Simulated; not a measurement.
Runs of the program on CuF. The structure is tetragonal, space group P4/mmm (No. 123). The conventional cell has a = 2.471 Å, b = 2.471 Å, c = 3.417 Å, α = 90.00°, β = 90.00°, γ = 90.00°. Cu (site symmetry 4/mmm) is surrounded by 8 F at 2.44 Å and 4 Cu at 2.47 Å. F (site symmetry 4/mmm) has 8 Cu at 2.44 Å and 4 F at 2.47 Å as nearest neighbours. The cell was built by a generator and needn't be a form met in nature.

```csv
task,level,cell,cutoff (eV),screening (1/Å),share of exact exchange,points for each segment of the path,gap on the mesh (eV),pressure (GPa)
single point,HF,as given,420,-,-,-,11.20,9.1
single point,HSE06 form with a typed share of exact exchange,as given,420,0.2,0.5,-,2.70,-1.1
single point,HSE06 form with a typed share of exact exchange,as given,420,0.2,0.4,-,(a),(c)
single point,r2SCAN0,as given,500,-,-,-,1.53,(b)
single point,PBEsol0,as given,420,-,-,-,1.16,-4.8
relaxation of cell and atoms,HSE03,relaxed,420,-,-,-,none,0.0
single point,HSE06 form with a typed share of exact exchange,as given,420,0.2,0.15,-,none,(d)
band structure,HSE06,as given,420,-,-,4,0.48,1.0
```

Alike in all rows: potentials or basis built-in PAW; no spin polarisation; k mesh 6 × 6 × 4; smearing fermi-dirac 0.05 eV; the mesh is coarse, so values aren't converged.

Q: Estimate the missing entries.

A: (a) 1.76; (b) -3.4; (c) -0.3; (d) 2.1.

Caveats: all runs use coarse meshes; the PAW data sets come from PBE, with cores solved anew for the run's functional, which leaves a small shift of forces and pressure; the thresholds are loose for stress (some runs); the run has no spin polarisation (some runs); the plane-wave basis is chosen anew once the cell has moved, so the energies of steps on either side of that aren't comparable (some runs).

A k mesh can miss the band edges.

A gap of «none» marks a metal or a gap under the smearing width.

Run times: 8 timed runs behind this (inputs of 2 atoms) needed 11 s to 3.8 min of wall time each (median 15 s), on 2 threads of various AMD EPYC, Arm Neoverse and Intel Xeon processors, plus one NVIDIA H100 GPU for 4 of the runs. For example: PBEsol0 single point, 14 s on one NVIDIA H100 GPU, with 2 threads; HF single point, 16 s on one NVIDIA H100 GPU, with 2 threads; HSE06 band structure, 55 s on one NVIDIA H100 GPU, with 2 threads; HSE03 cell relaxation, 3.8 min on 2 threads. This isn't a like-for-like benchmark. The hosts were shared with other jobs. The program was a development build.
